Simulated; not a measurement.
Debugging a single point in a Gaussian basis of C3H6BF, SMILES BC=C(C)F (Python API).

Input file `c3h6bf.xyz`:
```text
11

B    -0.75250    1.44670    1.33500
C    -0.33220    0.12580    0.70570
C     0.17090    0.04430   -0.53570
C     0.71430   -1.27210   -1.07080
F     0.35900    1.14640   -1.31220
H    -1.26340    1.52930    2.40860
H    -0.67490    2.50300    0.72010
H    -0.40620   -0.74880    1.30510
H     1.05610   -1.13730   -2.04790
H    -0.22340   -1.97530   -1.09150
H     1.41750   -1.71900   -0.39590
```

The script, `energy_c3h6bf.py`:
```python
'''Single point of C3H6BF in a Gaussian basis.'''

import warnings

import dft as az


def main() -> None:
    warnings.simplefilter('ignore', az.DeckWarning)

    c3h6bf = az.Crystal.molecule_from_extxyz('c3h6bf.xyz')

    calc = (
        c3h6bf.calculation()
        .basis(gaussian='def2-SVPD')
        .functional('pbe')
    )
    r = calc.session().execute().report

    print(f'E = {r["free_energy_ev"]:.6f} eV = {r["free_energy_ev"] / 27.211386246:.7f} Ha')
    print('converged:', r['converged'], ' doubts:', r['published_state_doubts'] or 'none')

    state = r['mean_field']['state']
    print(f'mean field: {state["energy"]["hartree"]:.7f} Ha, <S^2> = {abs(state["spin_squared"]):.4f}, stability: {state.get("stability", {}).get("kind")}')


if __name__ == '__main__':
    main()
```

```console
$ python energy_c3h6bf.py
Traceback (most recent call last):
  File "energy_c3h6bf.py", line 28, in <module>
    main()
    ~~~~^^
  File "energy_c3h6bf.py", line 18, in main
    r = calc.session().execute().report
        ^^^^^^^^^^^^^^^^^^^^^^
AttributeError: 'dft.Session' object has no attribute 'execute'
```

Find the fault and give the corrected script.

The fault: a session has to be planned before it's executed. Mended:

```diff
--- before
+++ after
@@ -17,3 +17,3 @@
     )
-    r = calc.session().execute().report
+    r = calc.session().plan(threads=1).execute().report
```

The mended script runs so:

`python energy_c3h6bf.py` gives:
```text
E = -6587.970825 eV = -242.1034623 Ha
converged: True  doubts: none
mean field: -242.1034623 Ha, <S^2> = 0.0000, stability: minimum
```

Reading the output:
- Total energies depend on the basis set; only differences at equal settings carry meaning.
- The geometry is a force-field or estimated start, not a minimum of this method, and the basis set is short of its limit.
- Timing: 4.5 s on 1 thread of Arm Neoverse V1 (shared host), peak memory 0.22 GiB.
